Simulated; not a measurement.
What does this script print? It uses an electronic-structure code through its Python package.

`h8nsi3.xyz`
```text
12

Si    2.26940    0.85860    0.29190
N     0.59110    0.59090    0.85520
Si   -0.27300   -0.29390   -0.43950
Si   -2.37950   -0.66090    0.20150
H     2.25980    1.65700   -0.94370
H     3.01880    1.58480    1.32750
H     2.92430   -0.43490    0.04240
H    -0.27800    0.50650   -1.67370
H     0.38650   -1.58520   -0.68760
H    -3.04480    0.62650    0.45020
H    -3.09340   -1.38760   -0.85880
H    -2.38140   -1.46170    1.43470
```

`energy_h8nsi3.py`
```python
# -*- coding: utf-8 -*-
'''Electronic structure of the H8NSi3 molecule.'''

import warnings

import dft as az
import numpy as np

BASIS_SET = 'def2-SVPD'
XC = 'PBE'
DISPERSION = 'd3bj'


def main():
    warnings.simplefilter('ignore', az.DeckWarning)

    geometry = az.Crystal.molecule_from_extxyz('h8nsi3.xyz')

    calc = geometry.calculation()
    calc = calc.basis(gaussian=BASIS_SET)
    calc = calc.functional(XC, dispersion=DISPERSION)
    calc = calc.spin('collinear', total=1)
    calc = calc.forces()
    rep = calc.session().plan(threads=1).execute().report

    print(f'E = {rep["free_energy_ev"]:.6f} eV = {rep["free_energy_ev"] / 27.211386246:.7f} Ha')
    print('converged:', rep['converged'], ' doubts:', rep['published_state_doubts'] or 'none')

    state = rep['mean_field']['state']
    print(f'mean field: {state["energy"]["hartree"]:.7f} Ha, <S^2> = {abs(state["spin_squared"]):.4f}, stability: {state.get("stability", {}).get("kind")}')

    symbols = [site.symbol for site in geometry.cartesian_sites]
    forces = np.array(rep['forces_ev_ang'])
    print('largest force', round(float(np.linalg.norm(forces, axis=1).max()), 4), 'eV/A, rms', round(float(np.sqrt((forces ** 2).mean())), 4))

    charges = rep['charge_distribution']
    print('dipole moment', round(4.803205 * float(np.linalg.norm(charges['dipole_moment_e_ang'])), 3), 'D')
    print('Mulliken:', [(s, round(q, 3)) for s, q in zip(symbols, charges['mulliken_charges_e'])])


if __name__ == '__main__':
    main()
```

```console
$ python energy_h8nsi3.py
E = -25228.743976 eV = -927.1392405 Ha
converged: True  doubts: none
mean field: -927.1285416 Ha, <S^2> = 0.7532, stability: minimum
largest force 0.9876 eV/A, rms 0.417
dipole moment 1.184 D
Mulliken: [('Si', -0.461), ('N', -0.462), ('Si', -0.129), ('Si', -0.894), ('H', 0.234), ('H', 0.201), ('H', 0.234), ('H', 0.253), ('H', 0.253), ('H', 0.252), ('H', 0.266), ('H', 0.252)]
```

Total energies depend on the basis set; only differences at equal settings carry meaning. The geometry is a force-field or estimated start, not a minimum of this method, and the basis set is short of its limit. The run takes the species as open-shell (spin multiplicity 2), which needn't be its ground state. Mulliken charges are unreliable in a basis with diffuse functions. Hardware and time: 23 s on 1 thread of Arm Neoverse V1, on a shared host, peak memory 0.34 GiB.
